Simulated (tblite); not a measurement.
# C5H9BF3OP: the cost of one run

The runs use tblite 0.8.0 and PySCF 2.14.0, with density-fitted response routines of our own; the level of theory stands in each step. All values are computed, except where a source is named. Atoms count from 0, in the outputs and in this text.

### 1 The starting structure

20 atoms, charge 0, multiplicity 1; geometry from: force field or distance geometry start.

Bonds of the start (Å): C0–C1 1.31, C1–C2 1.48, C2–C3 1.50, C3–P4 1.82, P4–C5 1.80, C5–O6 1.39, P4–B7 1.88, B7–F8 1.45, B7–F9 1.46, B7–F10 1.46, P4–C2 1.79, C0–H11 1.11, C0–H12 1.09, C1–H13 1.09, C2–H14 1.11, C3–H15 1.10, C3–H16 1.13, C5–H17 1.11, C5–H18 1.13, O6–H19 1.00.

### 2 Geometry optimisation with GFN2-xTB

Job settings and geometry (Å):

```
{"job": {"kind": "relax", "xc": "GFN2-xTB", "basis": "xTB"}, "charge": 0, "multiplicity": 1}
C     -2.817500    -0.431300    -0.939800
C     -1.667000    -1.051500    -0.868400
C     -0.808200    -0.887900     0.326400
C     -0.819900     0.353600     1.162400
P      0.638900     0.142300     0.095000
C      2.141700    -0.560600     0.785600
O      3.219800     0.225600     0.403900
B      0.724400     1.439700    -1.268700
F      2.093200     1.891100    -1.443000
F     -0.041000     2.605700    -0.842600
F      0.158200     0.968300    -2.526600
H     -3.447600    -0.577900    -1.838600
H     -3.220300     0.222500    -0.167700
H     -1.330100    -1.698900    -1.672500
H     -0.663000    -1.819100     0.914000
H     -1.462500     1.220800     0.964200
H     -0.550500     0.239100     2.249400
H      2.216800    -1.599300     0.392600
H      2.011400    -0.590000     1.907000
H      3.617700    -0.081600    -0.455100
```

Run with:

```bash
OMP_NUM_THREADS=1 python probes_run.py task.json out
```

The driver reads the jobs from task.json and runs them one after another.

Q: Estimate the wall time and peak memory of this first job on 1 thread of Intel Xeon 6975P-C, shared host.

About 1.5 s, with a peak of 0.18 GiB.
